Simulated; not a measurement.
# CuPt2: one candidate structure, part 2 of 2

Aim: relax CuPt2 from this start, AlB2 type (P6/mmm, No. 191), and see where it ends.

DFT PBE, scalar-relativistic, plane waves, PAW. Earlier steps stand in the parts before.

## 4. Rough relaxation on the coarse mesh

input.yaml reads:

```yaml
crystal:
  lattice:
    - [4.4476598911, 0.0, 0.0]
    - [-2.2238299455, 3.8517864531, 0.0]
    - [0.0, 0.0, 2.6434648412]
  atoms:
    - { symbol: Cu, position: [0.0, 0.0, 0.0] }
    - { symbol: Pt, position: [0.3333333333, 0.6666666667, 0.5] }
    - { symbol: Pt, position: [0.6666666667, 0.3333333333, 0.5] }
basis:
  ecutwfc: 420
kpoints:
  mp_grid: { grid: [6, 6, 6] }
hamiltonian:
  xc: pbe
scf:
  occupations: { method: gaussian, width: 0.1 }
  lower_state_search: "off"
output:
  forces: true
  stress: true
  eigenvalues: true
relax:
  adjacent_minimum: "off"
  f_tol: 0.04
  max_steps: 70
  cell: { stress_tol: 0.4 }
```

The run is started by

```
> dft run input.yaml --threads 1 --pin off --max-ram 2560MiB --backend cpu --events-out ev --progress --plain --runs-dir out
```

Standard output:

```text
Warning: RAYON_NUM_THREADS=1 ignored (pool sized by the plan → 1); use --threads N
Engine: dft, x86_64-unknown-linux-gnu
Pseudopotentials: kind: paw
Pseudopotential: Cu, paw, valence charge 19, recommended cutoff 420 eV (normal), Cu.paw
Pseudopotential: Pt, paw, valence charge 18, recommended cutoff 420 eV (normal), Pt.paw
Functional definition: PBE
  parameter kappa = 0.804
  parameter beta = 0.06672455060314922
  exchange = pbe_x(kappa = kappa, mu = beta*pi^2/3)
  correlation = pbe_c(beta = beta)
Crystal: 3 atoms, lattice volume = 45.286 Å³
Basis set: ecut = 420 eV, 927 PW (Γ), exchange–correlation on 60×60×36 points (8 copies of the dense FFT grid, shifted against one another)
Bands: 33, of which v1, the nominal top of the filled ones, is band 28 counted from 1 (27 counted from 0)
Symmetry: 24 space group operations
Space group: P6/mmm (ITA 191), of the structure as read, at distance tolerance 3.6e-5 Å
k-points: 28 of 216
Non-local potential: Cu, projectors of the file, l = 0: 3, l = 1: 2, l = 2: 3, l = 3: 1
Non-local potential: Pt, projectors of the file, l = 0: 3, l = 1: 2, l = 2: 2, l = 3: 1
PAW form: soft (Blöchl's): semilocal exchange-correlation on the pseudo side does not see the compensation charge
PAW one-centre angular grid: Cu, 590 points (default); XC on 64 Gauss nodes
PAW one-centre angular grid: Pt, 590 points (default); XC on 64 Gauss nodes
Initial density: superposition of atomic densities (neutral atoms: chi_scale 0, normalization atom), corrected by the library's trained network
Initial wavefunctions: pseudopotential atomic-orbital guess
Functional: x = pbe(κ = 0.804, μ = 0.2195149727645171), c = pbe(β = 0.06672455060314922)
SCF iter   1: F=—  HF=-31671.029909 eV  |F-HF|=—  |Δ(HF+E_count)|=         —  Δρ=9.47e-3  dr2=3.90e-2  ethr=1.77e-3  ⟨swp⟩=5.2  Hψ=3167  notcnv=0
preconditioner: auto → none  [metal: Δε(μ)=0.023 eV  Ē_g=8.627 eV  σ=0.100 eV  W_gap=0.13  n_scr=8 (ndim 8)  ℏωp=30.7 eV  f_vac=0.000  D(μ)=2.94/eV (n_scr^D=32)  sad-step TF]
SCF iter   2: F=—  HF=-31671.029697 eV  |F-HF|=—  |Δ(HF+E_count)|=   2.12e-4  Δρ=6.30e-3  dr2=2.17e-2  ethr=7.09e-5  ⟨swp⟩=1.6  Hψ=1251  notcnv=0
SCF iter   3: F=—  HF=-31671.026906 eV  |F-HF|=—  |Δ(HF+E_count)|=   2.79e-3  Δρ=7.75e-4  dr2=1.57e-4  ethr=3.94e-5  ⟨swp⟩=1.7  Hψ=1011  notcnv=0
SCF iter   4: F=—  HF=-31671.026872 eV  |F-HF|=—  |Δ(HF+E_count)|=   3.36e-5  Δρ=3.25e-4  dr2=2.41e-5  ethr=2.86e-7  ⟨swp⟩=2.4  Hψ=1521  notcnv=0
SCF iter   5: F=—  HF=-31671.026835 eV  |F-HF|=—  |Δ(HF+E_count)|=   3.70e-5  Δρ=9.26e-5  dr2=2.09e-6  ethr=4.38e-8  ⟨swp⟩=2.0  Hψ=1556  notcnv=0
SCF iter   6: F=-31671.026835 eV  HF=-31671.026835 eV  |F-HF|=6.65e-8  |Δ(HF+E_count)|=   2.30e-7  Δρ=1.75e-5  dr2=6.24e-8  ethr=1.82e-10  ⟨swp⟩=5.6  Hψ=4199  notcnv=0
SCF 1 converged in 6 iterations: F = -31671.026835 eV  dr2 = 6.24e-8
relax step   1: F+E_penalty+E_count = -31671.02683466 eV  Δ(F+E_penalty+E_count) = +0.000e0 eV  max|allowed force component| = 1.419e-16 eV/Å  Δτ_max = 0.0000 Å  P = +1.585 GPa  Ω = 45.286 Å³  (6 SCF iters, dr2 threshold 1.00e-7 eV, accepted)
Crystal: 3 atoms, lattice volume = 45.934 Å³
Initial density: handed on by an earlier stage of this run
Initial wavefunctions: those handed on with the density
iter 1 solved again at ethr=1.10e-5 eV; its pass at ethr=3.10e-3 eV (dr2=6.05e-3 eV) is discarded
SCF iter   1: F=—  HF=-31671.044277 eV  |F-HF|=—  |Δ(HF+E_count)|=         —  Δρ=5.06e-3  dr2=5.59e-3  ethr=1.10e-5  ⟨swp⟩=2.4  Hψ=4863  notcnv=0
preconditioner: auto → none  [metal: Δε(μ)=0.017 eV  Ē_g=8.470 eV  σ=0.100 eV  W_gap=0.10  n_scr=8 (ndim 8)  ℏωp=30.5 eV  f_vac=0.000  D(μ)=4.30/eV (n_scr^D=56)]
SCF iter   2: F=—  HF=-31671.042958 eV  |F-HF|=—  |Δ(HF+E_count)|=   1.32e-3  Δρ=1.43e-3  dr2=4.16e-4  ethr=1.02e-5  ⟨swp⟩=2.2  Hψ=1388  notcnv=0
SCF iter   3: F=—  HF=-31671.042888 eV  |F-HF|=—  |Δ(HF+E_count)|=   6.92e-5  Δρ=5.66e-4  dr2=5.94e-5  ethr=7.56e-7  ⟨swp⟩=2.0  Hψ=1449  notcnv=0
SCF iter   4: F=—  HF=-31671.042862 eV  |F-HF|=—  |Δ(HF+E_count)|=   2.66e-5  Δρ=1.09e-4  dr2=2.45e-6  ethr=1.08e-7  ⟨swp⟩=2.3  Hψ=1331  notcnv=0
iter 5 did not close the SCF: its close was put off for the readings that it lacked (scf_convergence_deferred on its scf_iter line)
SCF iter   5: F=-31671.042862 eV  HF=-31671.042862 eV  |F-HF|=1.76e-8  |Δ(HF+E_count)|=   3.06e-7  Δρ=2.25e-5  dr2=5.75e-8  ethr=4.45e-9  ⟨swp⟩=2.6  Hψ=1444  notcnv=0
SCF iter   6: F=-31671.042862 eV  HF=-31671.042862 eV  |F-HF|=9.09e-10  |Δ(HF+E_count)|=   3.42e-8  Δρ=2.74e-6  dr2=1.74e-9  ethr=1.05e-10  ⟨swp⟩=2.3  Hψ=2964  notcnv=0
SCF 2 converged in 6 iterations: F = -31671.042862 eV  dr2 = 1.74e-9
relax step   2: F+E_penalty+E_count = -31671.04286215 eV  Δ(F+E_penalty+E_count) = -1.603e-2 eV  max|allowed force component| = 2.961e-16 eV/Å  Δτ_max = 0.0000 Å  P = -0.822 GPa  Ω = 45.934 Å³  energy of the carried Pulay correction = -3.154e-4 eV  (6 SCF iters, dr2 threshold 3.00e-7 eV, accepted)
Crystal: 3 atoms, lattice volume = 45.694 Å³
Basis set: ecut = 420 eV, 903 PW (Γ), exchange–correlation on 60×60×36 points (8 copies of the dense FFT grid, shifted against one another)
iter 1 solved again at ethr=3.57e-7 eV; its pass at ethr=3.10e-3 eV (dr2=1.96e-4 eV) is discarded
SCF iter   1: F=—  HF=-31671.043612 eV  |F-HF|=—  |Δ(HF+E_count)|=         —  Δρ=6.56e-4  dr2=2.44e-4  ethr=3.57e-7  ⟨swp⟩=2.6  Hψ=4010  notcnv=0
preconditioner: auto → none  [metal: Δε(μ)=0.062 eV  Ē_g=8.437 eV  σ=0.100 eV  W_gap=0.31  n_scr=8 (ndim 8)  ℏωp=30.6 eV  f_vac=0.000  D(μ)=4.14/eV (n_scr^D=56)]
SCF iter   2: F=—  HF=-31671.043531 eV  |F-HF|=—  |Δ(HF+E_count)|=   8.09e-5  Δρ=2.56e-4  dr2=3.26e-5  ethr=3.57e-7  ⟨swp⟩=2.0  Hψ=1262  notcnv=0
SCF iter   3: F=—  HF=-31671.043526 eV  |F-HF|=—  |Δ(HF+E_count)|=   4.84e-6  Δρ=7.97e-5  dr2=2.49e-6  ethr=5.92e-8  ⟨swp⟩=1.7  Hψ=1099  notcnv=0
iter 4 did not close the SCF: its close was put off for the readings that it lacked (scf_convergence_deferred on its scf_iter line)
SCF iter   4: F=-31671.043526 eV  HF=-31671.043526 eV  |F-HF|=9.97e-8  |Δ(HF+E_count)|=   5.98e-7  Δρ=2.21e-5  dr2=1.49e-7  ethr=4.53e-9  ⟨swp⟩=2.0  Hψ=1364  notcnv=0
iter 5 did not close the SCF: its close was put off for the readings that it lacked (scf_convergence_deferred on its scf_iter line)
SCF iter   5: F=-31671.043526 eV  HF=-31671.043526 eV  |F-HF|=9.97e-10  |Δ(HF+E_count)|=   2.09e-9  Δρ=4.44e-6  dr2=2.16e-9  ethr=2.70e-10  ⟨swp⟩=1.8  Hψ=1202  notcnv=0
SCF iter   6: F=-31671.043526 eV  HF=-31671.043526 eV  |F-HF|=3.64e-12  |Δ(HF+E_count)|=   1.34e-9  Δρ=6.02e-7  dr2=5.27e-11  ethr=3.93e-12  ⟨swp⟩=1.7  Hψ=2672  notcnv=0
SCF 3 converged in 6 iterations: F = -31671.043526 eV  dr2 = 5.27e-11
relax step   3: F+E_penalty+E_count = -31671.04352586 eV  Δ(F+E_penalty+E_count) = -6.637e-4 eV  max|allowed force component| = 3.762e-16 eV/Å  Δτ_max = 0.0000 Å  P = +0.162 GPa  Ω = 45.694 Å³  energy of the carried Pulay correction = -1.816e-4 eV  (6 SCF iters, dr2 threshold 3.00e-7 eV, accepted)
Basis set: ecut = 420 eV, 903 PW (Γ), exchange–correlation on 60×60×40 points (8 copies of the dense FFT grid, shifted against one another)
Initial wavefunctions: pseudopotential atomic-orbital guess (no wavefunctions were taken with the density)
iter 1 solved again at ethr=3.00e-8 eV; its pass at ethr=3.10e-3 eV (dr2=1.65e-5 eV) is discarded
SCF iter   1: F=—  HF=-31671.043506 eV  |F-HF|=—  |Δ(HF+E_count)|=         —  Δρ=3.35e-4  dr2=1.13e-6  ethr=3.00e-8  ⟨swp⟩=3.0  Hψ=5790  notcnv=0
preconditioner: auto → none  [metal: Δε(μ)=0.059 eV  Ē_g=8.439 eV  σ=0.100 eV  W_gap=0.30  n_scr=8 (ndim 8)  ℏωp=30.6 eV  f_vac=0.000  D(μ)=4.14/eV (n_scr^D=56)]
SCF iter   2: F=—  HF=-31671.043619 eV  |F-HF|=—  |Δ(HF+E_count)|=   1.14e-4  Δρ=1.67e-4  dr2=2.80e-7  ethr=2.05e-9  ⟨swp⟩=1.0  Hψ=925  notcnv=0
SCF iter   3: F=—  HF=-31671.043658 eV  |F-HF|=—  |Δ(HF+E_count)|=   3.84e-5  Δρ=5.16e-6  dr2=4.17e-9  ethr=5.08e-10  ⟨swp⟩=1.4  Hψ=948  notcnv=0
iter 4 did not close the SCF: its close was put off for the readings that it lacked (scf_convergence_deferred on its scf_iter line)
SCF iter   4: F=-31671.043658 eV  HF=-31671.043658 eV  |F-HF|=3.27e-11  |Δ(HF+E_count)|=   1.23e-8  Δρ=9.14e-7  dr2=1.65e-10  ethr=7.59e-12  ⟨swp⟩=2.0  Hψ=1652  notcnv=0
iter 5 did not close the SCF: its close was put off for the readings that it lacked (scf_convergence_deferred on its scf_iter line)
SCF iter   5: F=-31671.043658 eV  HF=-31671.043658 eV  |F-HF|=1.46e-11  |Δ(HF+E_count)|=  6.18e-11  Δρ=1.77e-7  dr2=5.78e-12  ethr=1.00e-12  ⟨swp⟩=2.2  Hψ=1139  notcnv=0
SCF iter   6: F=-31671.043658 eV  HF=-31671.043658 eV  |F-HF|=0.00e0  |Δ(HF+E_count)|=  7.28e-12  Δρ=3.39e-8  dr2=2.13e-13  ethr=1.00e-12  ⟨swp⟩=1.5  Hψ=2027  notcnv=0
SCF 4 converged in 6 iterations: F = -31671.043658 eV  dr2 = 2.13e-13
relax step   4: F+E_penalty+E_count = -31671.04365755 eV  Δ(F+E_penalty+E_count) = -1.317e-4 eV  max|allowed force component| = 4.256e-16 eV/Å  Δτ_max = 0.0000 Å  P = +0.160 GPa  Ω = 45.694 Å³  stress off target by 2.42e-1 GPa  SCF on the basis re-selected at this cell (its energy is not comparable with the rows above)  (6 SCF iters)
basis re-selected at this cell: Δ(F+E_penalty+E_count) = -1.317e-4 eV, ΔP = -0.002 GPa vs the last step (what re-selecting the basis moved, of the pressure what is left beyond the Pulay correction that the steps carried, after the strain that the cell walked since its last selection, with what the two solves' SCF thresholds leave and, on support functions, any second-order correction that the steps lacked; it is no measure of the basis error at this ecutwfc). The dense FFT grid was sized anew with the basis: this SCF ran on 30×30×20 points, the steps before it on 30×30×18, so part of this shift can come from that change (see relax.cell in the input reference). This SCF's stress stands 2.42e-1 GPa from its target on what of the cell is left free (relax.cell.stress_tol is 4.00e-1 GPa) and its largest allowed force component is 4.26e-16 eV/Å (relax.f_tol is 4.00e-2 eV/Å): within both
SCF converged after 6 iterations
Free energy (F): -31671.043658 eV
Harris-Foulkes:  -31671.043658 eV  (|F-HF|=0.00e0)
Internal energy: -31671.022936 eV  (E = F + TS)
E sigma→0 (E₀):  -31671.033297 eV
Entropy (-TS):   -0.020722 eV (-6.907 meV/atom)
Fermi energy:    19.135777 eV
--- Per-component energies (eV) ---
  E_band       = -698.305402
  E_kinetic    = 1574.435050
  E_local      = -7496.076620  (includes V_loc(G=0)·N_el)
  E_nonlocal   = 795.089973
  E_hartree    = 3093.374733
  E_xc         = -611.823799
  E_vxc        = -719.441412  (∫ρ·V_xc dr)
  E_paw        = -20576.227857  (= ΣΔE_a)
  E_vpaw       = -1039.062562  (= ΣTr[D̂ρ^β])
  E_aug_tail   = 0.000692  (compensation charges beyond the density's cutoff)
  E_ewald      = -8449.795108
  E_smearing   = -0.020722  (= −TS)
  E_closure    = 0.000000  (closes the sum)
  Σ components = -31671.043658   (vs F -31671.043658, Δ=0.00e0)
--- Forces (eV/Å), atoms counted from 1 ---
  atom   1  Cu    -0.00000000    -0.00000000     0.00000000
  atom   2  Pt     0.00000000     0.00000000     0.00000000
  atom   3  Pt    -0.00000000    -0.00000000    -0.00000000
  max |Σ_I F_I| component: 5.55e-17 eV/Å
--- Stress (GPa, compression-positive) ---
        0.241577      -0.000000      -0.000000
       -0.000000       0.241577       0.000000
        0.000000       0.000000      -0.001712
  P = ⅓ Tr σ = 0.1605 GPa (1.605 kbar)
--- Band table (eV; the first three rows and the last of 28) ---
  k-point 0: bands = ["-92.6948", "-79.0596", "-79.0062", "-50.0986", "-50.0623", "-50.0623", "-33.5515", "-33.5515", "-33.1536", "-33.1536", "-32.9596", "-32.8812", "10.0724", "13.5931", "14.7966", "15.1422", "15.1422", "15.4520", "15.4520", "16.5975", "16.9303", "16.9303", "17.2996", "17.2996", "17.3148", "17.3148", "19.1358", "19.1358", "23.5845", "24.8690", "24.8690", "26.2507", "26.2507"]
  k-point 1: bands = ["-92.6942", "-79.0555", "-79.0022", "-50.1060", "-50.0617", "-50.0617", "-33.5430", "-33.5430", "-33.1468", "-33.1468", "-33.0455", "-32.9625", "10.7314", "14.2358", "15.1348", "15.1348", "15.2339", "15.2339", "15.9029", "16.2334", "16.2334", "16.9082", "17.2673", "17.2673", "17.6126", "17.6126", "18.6751", "18.6751", "23.8195", "25.9490", "25.9490", "26.4541", "26.8227"]
  k-point 2: bands = ["-92.6932", "-79.0473", "-78.9942", "-50.1208", "-50.0604", "-50.0604", "-33.5259", "-33.5259", "-33.2150", "-33.1330", "-33.1330", "-33.1229", "12.2184", "14.3263", "14.3263", "15.1324", "15.1324", "15.6479", "16.0751", "16.0751", "16.8314", "16.8314", "17.7759", "17.7759", "17.8019", "18.3025", "18.3025", "18.6985", "24.0538", "25.0785", "27.0146", "27.9693", "27.9693"]
  k-point 27: bands = ["-92.6926", "-79.0167", "-79.0167", "-50.1282", "-50.0598", "-50.0598", "-33.5595", "-33.3231", "-33.3231", "-33.2503", "-33.2503", "-33.0823", "13.0801", "14.0188", "14.7515", "14.7515", "14.8959", "14.8959", "16.2073", "16.2073", "17.1204", "17.1204", "17.4869", "17.9142", "19.5133", "19.5133", "19.7092", "20.2978", "23.1437", "23.1437", "24.0327", "24.0327", "24.2334"]
--- Relaxed structure (3 steps of the walk, 3 accepted, 1 SCFs on fresh bases) ---
  F+E_penalty+E_count = -31671.04365755 eV   max|allowed force component| = 4.256e-16 eV/Å   (the final SCF, on the basis selected at the relaxed cell)
  cell:  # Å, volume = 45.6937 Å³
    - [4.423741967950475, -2.8712388534515988e-11, 7.776376779780836e-30]
    - [-2.211870983950372, 3.8310729240468335, -1.0375534457560494e-18]
    - [1.9044240511042615e-34, -7.120685656156821e-19, 2.696162909789194]
  atoms:
    - { symbol: Cu, position: [-9.170369804796369e-37, 2.2222645896719322e-35, 1.1591269220898192e-69] }
    - { symbol: Pt, position: [0.33333333333333326, 0.6666666666666665, 0.4999999999999999] }
    - { symbol: Pt, position: [0.6666666666666665, 0.33333333333333326, 0.4999999999999999] }
```

Wall time 9.1 s (1 thread of Intel Xeon Platinum 8375C at 2.90GHz (Ice Lake), shared host); peak memory 0.41 GiB.

Step by step:

| step | energy from step 1 (eV/cell) | largest force component (eV/Å) | pressure (GPa) | volume (Å³) |
| --- | --- | --- | --- | --- |
| 1 | 0.0000 | 0.0000 | 1.58 | 45.29 |
| 2 | -0.0160 | 0.0000 | -0.82 | 45.93 |
| 3 | -0.0167 | 0.0000 | 0.16 | 45.69 |
| 4 | -0.0168 | 0.0000 | 0.16 | 45.69 |

Step 1 is the start. Step 4 repeats the geometry before it on a plane-wave basis chosen anew for that cell, so its energy need not be comparable with the rows above.

|  | before | after | change |
| --- | --- | --- | --- |
| a (Å) | 4.448 | 4.424 | -0.5 % |
| b (Å) | 4.448 | 4.424 | -0.5 % |
| c (Å) | 2.643 | 2.696 | +2.0 % |
| volume (Å³/atom) | 15.10 | 15.23 | +0.9 % |
| shortest distance (Å) | 2.568 | 2.554 | -0.5 % |
| space group (0.01 Å) | P6/mmm | P6/mmm | same |

The run keeps the 24 symmetry operations of the start, so it could not have lowered the symmetry.

## 5. Relaxing cell and atoms

input.yaml reads:

```yaml
crystal:
  lattice:
    - [4.423741968, 0.0, 0.0]
    - [-2.211870984, 3.831072924, 0.0]
    - [0.0, 0.0, 2.6961629098]
  atoms:
    - { symbol: Cu, position: [0.0, 0.0, 0.0] }
    - { symbol: Pt, position: [0.3333333333, 0.6666666667, 0.5] }
    - { symbol: Pt, position: [0.6666666667, 0.3333333333, 0.5] }
basis:
  ecutwfc: 420
kpoints:
  mp_grid: { grid: [12, 12, 18] }
hamiltonian:
  xc: pbe
scf:
  occupations: { method: gaussian, width: 0.1 }
output:
  forces: true
  stress: true
  eigenvalues: true
relax:
  adjacent_minimum: "off"
  f_tol: 0.01
  max_steps: 80
  cell: { stress_tol: 0.05 }
```

The run is started by

```
> dft run input.yaml --threads 1 --pin off --max-ram 2560MiB --backend cpu --events-out ev --progress --plain --runs-dir out
```

Standard output, cut to the lines that bear on the results:

```text
Warning: RAYON_NUM_THREADS=1 ignored (pool sized by the plan → 1); use --threads N
[...]
Pseudopotentials: kind: paw
Pseudopotential: Cu, paw, valence charge 19, recommended cutoff 420 eV (normal), Cu.paw
Pseudopotential: Pt, paw, valence charge 18, recommended cutoff 420 eV (normal), Pt.paw
Functional definition: PBE
[...]
Crystal: 3 atoms, lattice volume = 45.694 Å³
[...]
  cell:  # Å, volume = 45.7152 Å³
    - [4.421688785101182, 1.2709941609934998e-32, -1.90649124149025e-33]
    - [-2.210844392550591, 3.8292948155263753, 6.634524127387168e-20]
    - [-1.1619599448606737e-33, 4.6691248720950444e-20, 2.6999376189922653]
  atoms:
    - { symbol: Cu, position: [-6.334041183557401e-36, -2.2342797465467543e-35, -1.448908652612274e-70] }
    - { symbol: Pt, position: [0.3333333333333333, 0.6666666666666666, 0.5] }
    - { symbol: Pt, position: [0.6666666666666666, 0.3333333333333333, 0.5] }
```

It took 55 s on 1 thread of Intel Xeon Platinum 8375C at 2.90GHz (Ice Lake), shared host; peak memory 0.56 GiB.

Relaxation path:

```csv
step,energy from step 1 (eV/cell),largest force component (eV/Å),pressure (GPa),volume (Å³)
1,0.0000,0.0000,0.07,45.69
2,-0.0001,0.0000,-0.06,45.74
3,-0.0001,0.0000,0.01,45.72
4,-0.0001,0.0000,0.01,45.72
```

Step 1 is the start. Step 4 repeats the geometry before it on a plane-wave basis chosen anew for that cell, so its energy need not be comparable with the rows above.

|  | before | after | change |
| --- | --- | --- | --- |
| a (Å) | 4.424 | 4.422 | 0.0 % |
| b (Å) | 4.424 | 4.422 | 0.0 % |
| c (Å) | 2.696 | 2.700 | +0.1 % |
| volume (Å³/atom) | 15.23 | 15.24 | 0.0 % |
| shortest distance (Å) | 2.554 | 2.553 | 0.0 % |
| space group (0.01 Å) | P6/mmm | P6/mmm | same |

The run keeps the 24 symmetry operations of the start, so it could not have lowered the symmetry.

## 6. Variant: xc_grid 3, xc rpbe, occupations.method fermi_dirac, occupations.width 0.3, ecutwfc left out

input.yaml, as its differences from that of step 5:

```diff
@@ -10,3 +10,3 @@
 basis:
-  ecutwfc: 420
+  xc_grid: 3
 kpoints:
@@ -14,9 +14,9 @@
 hamiltonian:
-  xc: pbe
+  xc: rpbe
 scf:
-  occupations: { method: gaussian, width: 0.1 }
+  occupations: { method: fermi_dirac, width: 0.3 }
 output:
   forces: true
+  eigenvalues: true
   stress: true
-  eigenvalues: true
 relax:
```

The run is started by

```
> dft run input.yaml --threads 1 --pin off --max-ram 2560MiB --backend cpu --events-out ev --progress --plain --runs-dir out
```

Standard output, cut to the lines that bear on the results:

```text
Warning: RAYON_NUM_THREADS=1 ignored (pool sized by the plan → 1); use --threads N
[...]
band count auto-derived: 35 (N_el = 55.0; filled up to band 28; 33 by the electrons, moments and atoms)
[...]
Pseudopotentials: kind: paw
Pseudopotential: Cu, paw, valence charge 19, recommended cutoff 420 eV (normal), Cu.paw
Pseudopotential: Pt, paw, valence charge 18, recommended cutoff 420 eV (normal), Pt.paw
Functional definition: RPBE
[...]
  cell:  # Å, volume = 47.1248 Å³
    - [4.4761045044782275, 6.672719345215875e-33, -2.0653655116144372e-33]
    - [-2.2380522522391137, 3.876420210872102, 1.3588379648326561e-18]
    - [-1.0651299494556173e-33, 9.56298299158631e-19, 2.7159306359847606]
  atoms:
    - { symbol: Cu, position: [1.24112015113193e-36, 2.3041009886263395e-35, 0.0] }
    - { symbol: Pt, position: [0.3333333333333333, 0.6666666666666666, 0.5] }
    - { symbol: Pt, position: [0.6666666666666666, 0.3333333333333333, 0.5] }
```

Wall time 87 s (1 thread of Intel Xeon Platinum 8375C at 2.90GHz (Ice Lake), shared host); peak memory 0.59 GiB.

```
    run     ending   energy change  pressure (GPa)  gap (eV)  force (eV/Å)  cycles  time
 step 5  converged               -             0.0      0.00          0.00       -  55 s
variant  converged  not comparable             0.0      0.00          0.00      37  87 s
```

After a change of functional the difference of the totals has no physical meaning; the final volume goes from 45.72 to 47.12 Å³. The numerical grids and smearing changed too. Cost: 87 s against 55 s.

## 7. Results

This closing draws on all 2 parts. Changes of volume or cell count from the first structure of part 1.

Formation energies count from the elements, computed with the same settings in runs not shown here.

```
                          quantity                                                                       value
                              cell  a = 4.422 Å, b = 4.422 Å, c = 2.700 Å, α = 90.00°, β = 90.00°, γ = 120.00°
                       space group                                                            P6/mmm (No. 191)
                            volume                                                               15.24 Å³/atom
                   gap on the mesh                                                                none (metal)
formation energy from the elements                                                              +0.053 eV/atom
```

The space group stayed P6/mmm, and from the first guess the volume went from 13.50 to 15.24 Å³/atom. The formation energy of +0.05 eV/atom is positive, so the elements lie lower than this structure; another structure of the compound can lie lower. Spin-orbit coupling is left out for Pt.
